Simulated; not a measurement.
# Al2FeNi: a trial structure relaxed, part 3 of 3

Aim: relax Al2FeNi from this start, MAX phase (211) type (P6_3/mmc, No. 194), and see where it ends.

DFT PBE, scalar-relativistic, plane waves, PAW. Earlier steps stand in the parts before.

### 4 Full relaxation

input.yaml reads:

```yaml
crystal:
  lattice:
    - [2.7056710318, 0.0, 0.0]
    - [-1.3528355159, 2.3431798479, 0.0]
    - [0.0, 0.0, 16.0549499496]
  atoms:
    - { symbol: Al, position: [0.3333333333, 0.6666666667, 0.3778149756] }
    - { symbol: Al, position: [0.6666666667, 0.3333333333, 0.8778149756] }
    - { symbol: Al, position: [0.6666666667, 0.3333333333, 0.6221850244] }
    - { symbol: Al, position: [0.3333333333, 0.6666666667, 0.1221850244] }
    - { symbol: Fe, position: [0.3333333333, 0.6666666667, 0.75], spin: 2.23 }
    - { symbol: Fe, position: [0.6666666667, 0.3333333333, 0.25], spin: 2.23 }
    - { symbol: Ni, position: [0.0, 0.0, 0.5] }
    - { symbol: Ni, position: [0.0, 0.0, 0.0] }
basis:
  ecutwfc: 420
kpoints:
  mp_grid: { grid: [18, 18, 4] }
hamiltonian:
  xc: pbe
scf:
  occupations: { method: gaussian, width: 0.1 }
output:
  forces: true
  stress: true
  eigenvalues: true
  populations: true
magnetization:
  spin_polarized: true
relax:
  adjacent_minimum: "off"
  f_tol: 0.01
  max_steps: 80
  cell: { stress_tol: 0.05 }
```

On the command line:

```console
$ dft run input.yaml --threads 1 --pin off --max-ram 2560MiB --backend cpu --events-out ev --progress --plain --runs-dir out
```

Log:

```text
Warning: RAYON_NUM_THREADS=1 ignored (pool sized by the plan → 1); use --threads N
Engine: dft, aarch64-unknown-linux-gnu
Pseudopotentials: kind: paw
Pseudopotential: Al, paw, valence charge 3, recommended cutoff 420 eV (normal), Al.paw
Pseudopotential: Fe, paw, valence charge 16, recommended cutoff 420 eV (normal), Fe.paw
Pseudopotential: Ni, paw, valence charge 18, recommended cutoff 420 eV (normal), Ni.paw
Functional definition: PBE
  parameter kappa = 0.804
  parameter beta = 0.06672455060314922
  exchange = pbe_x(kappa = kappa, mu = beta*pi^2/3)
  correlation = pbe_c(beta = beta)
Crystal: 8 atoms, lattice volume = 101.786 Å³
Basis set: ecut = 420 eV, 2015 PW (Γ), exchange–correlation on 40×40×216 points (8 copies of the dense FFT grid, shifted against one another)
Bands: 51, of which v1, the nominal top of the filled ones, is band 40 counted from 1 (39 counted from 0)
Symmetry: 24 space group operations
Space group: P63/mmc (ITA 194), of the structure as read, at distance tolerance 4.7e-5 Å
Magnetic group: BNS 194.263 (UNI 1493), of the structure as read, at distance tolerance 4.7e-5 Å
k-points: 111 of 1296
Non-local potential: Al, projectors of the file, l = 0: 2, l = 1: 2, l = 2: 1
Non-local potential: Fe, projectors of the file, l = 0: 3, l = 1: 2, l = 2: 3, l = 3: 1
Non-local potential: Ni, projectors of the file, l = 0: 3, l = 1: 2, l = 2: 3, l = 3: 1
PAW form: soft (Blöchl's): semilocal exchange-correlation on the pseudo side does not see the compensation charge
PAW one-centre angular grid: Al, 110 points (default); XC on 64 Gauss nodes
PAW one-centre angular grid: Fe, 590 points (default); XC on 64 Gauss nodes
PAW one-centre angular grid: Ni, 590 points (default); XC on 64 Gauss nodes
Initial density: superposition of atomic densities (chi_scale 0.1, normalization cell)
Starting moments: Σ|m| = 4.46 μB on 2 of 8 sites
Initial wavefunctions: pseudopotential atomic-orbital guess
Functional: x = pbe(κ = 0.804, μ = 0.2195149727645171), c = pbe(β = 0.06672455060314922)
iter 1 solved again at ethr=2.75e-3 eV; its pass at ethr=3.10e-3 eV (dr2=2.20e0 eV) is discarded
SCF iter   1: F=—  HF=-22789.384485 eV  |F-HF|=—  |Δ(HF+E_count)|=         —  Δρ=3.62e-2 (↑2.55e-2 ↓3.62e-2)  dr2=2.24e0  dr2_m=1.32e-1  M=4.147 μB ∫|m|=4.508 μB  β_m=0.30  ethr=2.75e-3  ⟨swp⟩=1.2  Hψ=58761  notcnv=0
Mixer restart at iter 1: flushing history
preconditioner: auto → Kerker (q_TF=auto, 2.621 Å⁻¹)  [metal: Δε(μ)=0.004 eV  Ē_g=6.039 eV  σ=0.100 eV  W_gap=0.02  n_scr=12 (ndim 8)  ℏωp=25.5 eV  f_vac=0.000  D(μ)=5.72/eV (n_scr^D=70)]
spin=Collinear: Kerker preconditioning applied to the charge; magnetization (m = ρ↑ − ρ↓) channel mixes plain (no charge-response kernel on spin).
SCF iter   2: F=—  HF=-22789.015676 eV  |F-HF|=—  |Δ(HF+E_count)|=   3.69e-1  Δρ=2.24e-2 (↑1.76e-2 ↓2.24e-2)  dr2=1.17e0  dr2_m=1.12e-1  M=4.141 μB ∫|m|=4.577 μB  β_m=0.35  ethr=2.75e-3  ⟨swp⟩=2.1  Hψ=16642  notcnv=0
SCF iter   3: F=—  HF=-22790.611022 eV  |F-HF|=—  |Δ(HF+E_count)|=    1.60e0  Δρ=1.52e-2 (↑1.41e-2 ↓1.52e-2)  dr2=9.45e-1  dr2_m=5.81e-2  M=4.083 μB ∫|m|=4.584 μB  β_m=0.60  ethr=1.46e-3  ⟨swp⟩=2.0  Hψ=15642  notcnv=0  defer=774
SCF iter   4: F=—  HF=-22792.612463 eV  |F-HF|=—  |Δ(HF+E_count)|=    2.00e0  Δρ=2.23e-2 (↑2.03e-2 ↓2.23e-2)  dr2=1.82e0  dr2_m=4.60e-3  M=3.957 μB ∫|m|=4.616 μB  β_m=0.59  ethr=1.18e-3  ⟨swp⟩=2.8  Hψ=17079  notcnv=0  defer=839
SCF iter   5: F=—  HF=-22792.743360 eV  |F-HF|=—  |Δ(HF+E_count)|=   1.31e-1  Δρ=6.58e-3 (↑5.95e-3 ↓6.58e-3)  dr2=2.25e-1  dr2_m=7.91e-4  M=3.874 μB ∫|m|=4.615 μB  β_m=0.60  ethr=1.18e-3  ⟨swp⟩=2.8  Hψ=20022  notcnv=0  defer=830
SCF iter   6: F=—  HF=-22792.681336 eV  |F-HF|=—  |Δ(HF+E_count)|=         —  Δρ=5.21e-3 (↑5.21e-3 ↓4.65e-3)  dr2=5.41e-2  dr2_m=1.43e-4  M=3.872 μB ∫|m|=4.627 μB  β_m=0.60  ethr=2.81e-4  ⟨swp⟩=2.1  Hψ=17866  notcnv=0  defer=829
SCF iter   7: F=—  HF=-22792.698409 eV  |F-HF|=—  |Δ(HF+E_count)|=   1.71e-2  Δρ=3.17e-3 (↑3.17e-3 ↓2.95e-3)  dr2=2.24e-2  dr2_m=8.83e-5  M=3.884 μB ∫|m|=4.643 μB  β_m=0.80  ethr=6.76e-5  ⟨swp⟩=1.7  Hψ=13111  notcnv=0  defer=824
SCF iter   8: F=—  HF=-22792.718218 eV  |F-HF|=—  |Δ(HF+E_count)|=   1.98e-2  Δρ=3.92e-4 (↑3.92e-4 ↓3.24e-4)  dr2=3.57e-4  dr2_m=5.64e-5  M=3.904 μB ∫|m|=4.668 μB  β_m=0.90  ethr=2.80e-5  ⟨swp⟩=2.0  Hψ=17001  notcnv=0  defer=828
SCF iter   9: F=—  HF=-22792.718669 eV  |F-HF|=—  |Δ(HF+E_count)|=   4.51e-4  Δρ=1.24e-4 (↑1.24e-4 ↓1.05e-4)  dr2=5.89e-5  dr2_m=1.09e-6  M=3.905 μB ∫|m|=4.671 μB  β_m=0.89  ethr=4.46e-7  ⟨swp⟩=2.0  Hψ=16033  notcnv=0  defer=828
SCF iter  10: F=—  HF=-22792.718650 eV  |F-HF|=—  |Δ(HF+E_count)|=   1.85e-5  Δρ=6.31e-5 (↑3.18e-5 ↓6.31e-5)  dr2=6.43e-6  dr2_m=1.26e-6  M=3.905 μB ∫|m|=4.670 μB  β_m=0.94  ethr=7.37e-8  ⟨swp⟩=2.0  Hψ=16234  notcnv=0  defer=828
SCF iter  11: F=—  HF=-22792.718652 eV  |F-HF|=—  |Δ(HF+E_count)|=   1.35e-6  Δρ=4.56e-5 (↑4.56e-5 ↓4.15e-5)  dr2=7.18e-6  dr2_m=1.60e-8  M=3.905 μB ∫|m|=4.670 μB  β_m=0.89  ethr=8.04e-9  ⟨swp⟩=2.0  Hψ=15645  notcnv=0  defer=828
SCF iter  12: F=—  HF=-22792.718651 eV  |F-HF|=—  |Δ(HF+E_count)|=   3.98e-7  Δρ=2.37e-5 (↑2.37e-5 ↓1.98e-5)  dr2=1.25e-6  dr2_m=7.68e-9  M=3.905 μB ∫|m|=4.670 μB  β_m=0.72  ethr=8.04e-9  ⟨swp⟩=2.0  Hψ=15508  notcnv=0  defer=828
SCF iter  13: F=—  HF=-22792.718651 eV  |F-HF|=—  |Δ(HF+E_count)|=   2.85e-7  Δρ=7.24e-6 (↑4.36e-6 ↓7.24e-6)  dr2=1.18e-7  dr2_m=2.64e-9  M=3.905 μB ∫|m|=4.670 μB  β_m=0.79  ethr=1.57e-9  ⟨swp⟩=2.0  Hψ=15621  notcnv=0  defer=828
SCF iter  14: F=—  HF=-22792.718651 eV  |F-HF|=—  |Δ(HF+E_count)|=   7.19e-9  Δρ=4.07e-6 (↑2.64e-6 ↓4.07e-6)  dr2=3.60e-8  dr2_m=2.54e-9  M=3.905 μB ∫|m|=4.670 μB  β_m=0.82  ethr=1.47e-10  ⟨swp⟩=2.2  Hψ=14692  notcnv=0  defer=828
SCF iter  15: F=-22792.718651 eV  HF=-22792.718651 eV  |F-HF|=1.30e-8  |Δ(HF+E_count)|=  6.22e-10  Δρ=1.75e-6 (↑1.70e-6 ↓1.75e-6)  dr2=1.35e-8  dr2_m=1.52e-11  M=3.905 μB ∫|m|=4.670 μB  ethr=4.49e-11  ⟨swp⟩=9.1  Hψ=44200  notcnv=0
SCF 1 converged in 15 iterations: F = -22792.718651 eV  dr2 = 1.35e-8
relax step   1: F+E_penalty+E_count = -22792.71865108 eV  Δ(F+E_penalty+E_count) = +0.000e0 eV  max|allowed force component| = 5.502e-2 eV/Å  Δτ_max = 0.0000 Å  P = +0.445 GPa  Ω = 101.786 Å³  (15 SCF iters, dr2 threshold 1.00e-7 eV, accepted)
[... 18 lines left out ...]
relax step   2: F+E_penalty+E_count = -22792.71951671 eV  Δ(F+E_penalty+E_count) = -8.656e-4 eV  max|allowed force component| = 2.837e-2 eV/Å  Δτ_max = 0.0032 Å  P = +0.119 GPa  Ω = 102.042 Å³  energy of the carried Pulay correction = -1.085e-4 eV  (10 SCF iters, dr2 threshold 5.16e-7 eV, accepted)
[... 15 lines left out ...]
relax step   3: F+E_penalty+E_count = -22792.71969109 eV  Δ(F+E_penalty+E_count) = -1.744e-4 eV  max|allowed force component| = 2.186e-3 eV/Å  Δτ_max = 0.0030 Å  P = -0.015 GPa  Ω = 102.156 Å³  energy of the carried Pulay correction = -1.567e-4 eV  (10 SCF iters, dr2 threshold 5.91e-8 eV, accepted)
[... 14 lines left out ...]
relax step   4: F+E_penalty+E_count = -22792.71984347 eV  Δ(F+E_penalty+E_count) = -1.524e-4 eV  max|allowed force component| = 2.230e-3 eV/Å  Δτ_max = 0.0000 Å  P = -0.013 GPa  Ω = 102.156 Å³  stress off target by 2.57e-2 GPa  SCF on the basis re-selected at this cell (its energy is not comparable with the rows above)  (9 SCF iters)
basis re-selected at this cell: Δ(F+E_penalty+E_count) = -1.524e-4 eV, ΔP = +0.002 GPa vs the last step (what re-selecting the basis moved, of the pressure what is left beyond the Pulay correction that the steps carried, after the strain that the cell walked since its last selection, with what the two solves' SCF thresholds leave and, on support functions, any second-order correction that the steps lacked; it is no measure of the basis error at this ecutwfc). This SCF's stress stands 2.57e-2 GPa from its target on what of the cell is left free (relax.cell.stress_tol is 5.00e-2 GPa) and its largest allowed force component is 2.23e-3 eV/Å (relax.f_tol is 1.00e-2 eV/Å): within both
an SCF from antiferromagnetic starting moments (0.00, 0.00, 0.00, 0.00, -2.23, 2.23, 0.00, 0.00 Bohr magnetons, atom by atom) was not made, so that it is not known whether that order lies lower: the deck asks for what bars it, or types moments that do (magnetization.spin_polarized, in the input reference, names some of the keys), or the run goes by scf.lower_state_search: light, the default, which as a rule tries one only behind a close that has lost an order of both signs, or on which an open d or half-filled 4f shell of a PAW file has lost a moment that was set nearer to Hund's than to what is left; or, under a Hubbard U, one that names an f shell that the input leaves bare beside given moments, or a larger moment for a shell of low spin that is given one. standard, with a start from the atoms, tries one behind each close (in a relaxation, ahead of its steps or at their end). To set out from that order, type those moments (crystal.atoms[].spin; where shells were raised to Hund's moment, beside crystal.symmetry.detect: false) under scf.lower_state_search: light. The bands of the close that named these starting moments, or of the one ahead of a search that led to it (under cold or Methfessel-Paxton smearing those of the Gaussian ahead of it) read a cost of +18.81 meV for the turn to them, carried on from a small turn (+18.81 by the pairs of d shells alone)
SCF converged after 9 iterations
Magnetization: 3.9273 μB (41.9636 up, 38.0364 down)
Absolute magnetization: 4.7112 μB (∫|ρ↑−ρ↓|, with the PAW one-centre terms)
Spin contamination: 0.2855 ħ² per cell (⟨S²⟩ above its minimum at these occupations)
Per-site moments (μB) at R_I (Å): [(-0.027531091020874754, 1.033631789216826), (-0.027531091020875118, 1.0336317892168254), (-0.027531091020874844, 1.0336317892168272), (-0.027531091020874105, 1.0336317892168265), (2.1206245814196336, 1.067091121176739), (2.1206245814196327, 1.0670911211767387), (-0.03870616259383857, 1.033631789216826), (-0.0387061625938388, 1.0336317892168254)]
Free energy (F): -22792.719843 eV
Harris-Foulkes:  -22792.719843 eV  (|F-HF|=1.09e-11)
Internal energy: -22792.702191 eV  (E = F + TS)
E sigma→0 (E₀):  -22792.711017 eV
Entropy (-TS):   -0.017652 eV (-2.207 meV/atom)
Fermi energy:    13.065578 eV
--- Per-component energies (eV) ---
  E_band       = -1248.086339
  E_kinetic    = 1368.509761
  E_local      = -15615.919493  (includes V_loc(G=0)·N_el)
  E_nonlocal   = 1755.329682
  E_hartree    = 6781.219496
  E_xc         = -567.323123
  E_vxc        = -641.958160  (∫ρ·V_xc dr)
  E_paw        = -7869.216463  (= ΣΔE_a)
  E_vpaw       = -1676.490595  (= ΣTr[D̂ρ^β])
  E_aug_tail   = 0.002883  (compensation charges beyond the density's cutoff)
  E_ewald      = -8645.304934
  E_smearing   = -0.017652  (= −TS)
  E_closure    = 0.000000  (closes the sum)
  Σ components = -22792.719843   (vs F -22792.719843, Δ=0.00e0)
--- Forces (eV/Å), atoms counted from 1 ---
  atom   1  Al     0.00000000    -0.00000000     0.00222972
  atom   2  Al    -0.00000000    -0.00000000     0.00222972
  atom   3  Al    -0.00000000     0.00000000    -0.00222972
  atom   4  Al     0.00000000     0.00000000    -0.00222972
  atom   5  Fe     0.00000000    -0.00000000     0.00000000
  atom   6  Fe     0.00000000     0.00000000    -0.00000000
  atom   7  Ni    -0.00000000     0.00000000     0.00000000
  atom   8  Ni     0.00000000     0.00000000     0.00000000
  max |Σ_I F_I| component: 7.40e-17 eV/Å
--- Stress (GPa, compression-positive) ---
       -0.006298       0.000000       0.000000
        0.000000      -0.006298       0.000000
        0.000000       0.000000      -0.025657
  P = ⅓ Tr σ = -0.0128 GPa (-0.128 kbar)
--- Band table (eV; the first three rows and the last of 222) ---
  k-point 0 ↑: bands = ["-89.9336", "-89.9336", "-74.9844", "-74.9844", "-50.5148", "-50.5148", "-50.2187", "-50.2187", "-50.2187", "-50.2187", "-41.0197", "-41.0197", "-40.9653", "-40.9653", "-40.9653", "-40.9653", "2.3308", "2.7870", "2.9779", "3.8790", "5.8758", "7.6925", "7.6956", "9.3079", "10.5713", "10.5927", "10.7466", "10.9677", "10.9677", "10.9678", "10.9678", "11.0309", "11.4488", "11.4488", "11.4491", "11.4491", "11.5531", "11.5531", "11.5540", "11.5540", "11.9068", "11.9068", "11.9082", "11.9082", "15.4525", "18.2150", "18.3270", "21.8910", "25.6904", "26.4744", "26.4744"]
[... 3 lines left out ...]
--- Relaxed structure (3 steps of the walk, 3 accepted, 1 SCFs on fresh bases) ---
  F+E_penalty+E_count = -22792.71984347 eV   max|allowed force component| = 2.230e-3 eV/Å   (the final SCF, on the basis selected at the relaxed cell)
  cell:  # Å, volume = 102.1558 Å³
    - [2.709079767325465, 0.0, 0.0]
    - [-1.3545398836627325, 2.346131899382289, 0.0]
    - [0.0, 0.0, 16.0726991939715]
  atoms:
    - { symbol: Al, position: [0.3333333333333333, 0.6666666666666666, 0.37819808861870147] }
    - { symbol: Al, position: [0.6666666666666666, 0.3333333333333333, 0.8781980886187016] }
    - { symbol: Al, position: [0.6666666666666666, 0.3333333333333333, 0.6218019113812987] }
    - { symbol: Al, position: [0.3333333333333333, 0.6666666666666666, 0.12180191138129863] }
    - { symbol: Fe, position: [0.3333333333333333, 0.6666666666666666, 0.7500000000000001] }
    - { symbol: Fe, position: [0.6666666666666666, 0.3333333333333333, 0.25] }
    - { symbol: Ni, position: [-1.896212491690384e-34, -1.2714230559140773e-34, 0.5] }
    - { symbol: Ni, position: [-1.8613506984781001e-34, -1.0830640846675472e-34, 3.376535510509383e-21] }
--- Löwdin populations: 8 sites ---
  site symbol       q [e]    m [muB]
     0     Al      3.2875    -0.0712
     1     Al      3.2875    -0.0712
     2     Al      3.2875    -0.0712
     3     Al      3.2875    -0.0712
     4     Fe     15.5315     2.1671
     5     Fe     15.5315     2.1671
     6     Ni     17.5323    -0.0387
     7     Ni     17.5323    -0.0387
  spilling = 0.009028 (of n_electrons = 80.000000)
```

Run time: 5.8 min. Hardware: 1 thread of Arm Neoverse V2, shared host; peak memory 1 GiB.

Relaxation path:

```csv
step,energy from step 1 (eV/cell),largest force component (eV/Å),pressure (GPa),volume (Å³)
1,0.0000,0.0550,0.44,101.79
2,-0.0009,0.0284,0.12,102.04
3,-0.0010,0.0022,-0.01,102.16
4,-0.0012,0.0022,-0.01,102.16
```

Step 1 is the start. Step 4 repeats the geometry before it on a plane-wave basis chosen anew for that cell, so its energy need not be comparable with the rows above.

|  | before | after | change |
| --- | --- | --- | --- |
| a (Å) | 2.706 | 2.709 | +0.1 % |
| b (Å) | 2.706 | 2.709 | +0.1 % |
| c (Å) | 16.055 | 16.073 | +0.1 % |
| volume (Å³/atom) | 12.72 | 12.77 | +0.4 % |
| shortest distance (Å) | 2.508 | 2.506 | -0.1 % |
| space group (0.01 Å) | P6_3/mmc | P6_3/mmc | same |

The run keeps the 24 symmetry operations of the start, so it could not have lowered the symmetry.

Per atom:

```tsv
atom	moment in the atom's sphere (μB)	Löwdin electrons
Al1	-0.03	3.29
Al2	-0.03	3.29
Al3	-0.03	3.29
Al4	-0.03	3.29
Fe5	2.12	15.53
Fe6	2.12	15.53
Ni7	-0.04	17.53
Ni8	-0.04	17.53
```

The Löwdin counts miss 0.72 of the 80 electrons, which the atomic orbitals do not span, so they are no charges.

### 5 Results

This closing draws on all 3 parts. Changes of volume or cell count from the first structure of part 1.

Formation energies count from the elements, computed with the same settings in runs not shown here.

```
                          quantity                                                                        value
                              cell  a = 2.709 Å, b = 2.709 Å, c = 16.073 Å, α = 90.00°, β = 90.00°, γ = 120.00°
                       space group                                                           P6_3/mmc (No. 194)
                            volume                                                                12.77 Å³/atom
                   gap on the mesh                                                                 none (metal)
formation energy from the elements                                                               -0.285 eV/atom
                    largest moment                                                                      2.12 μB
```

The space group stayed P6_3/mmc, and from the first guess the volume went from 11.17 to 12.77 Å³/atom. With -0.29 eV/atom it lies under the elements, which doesn't yet make it stable against other compounds of them.
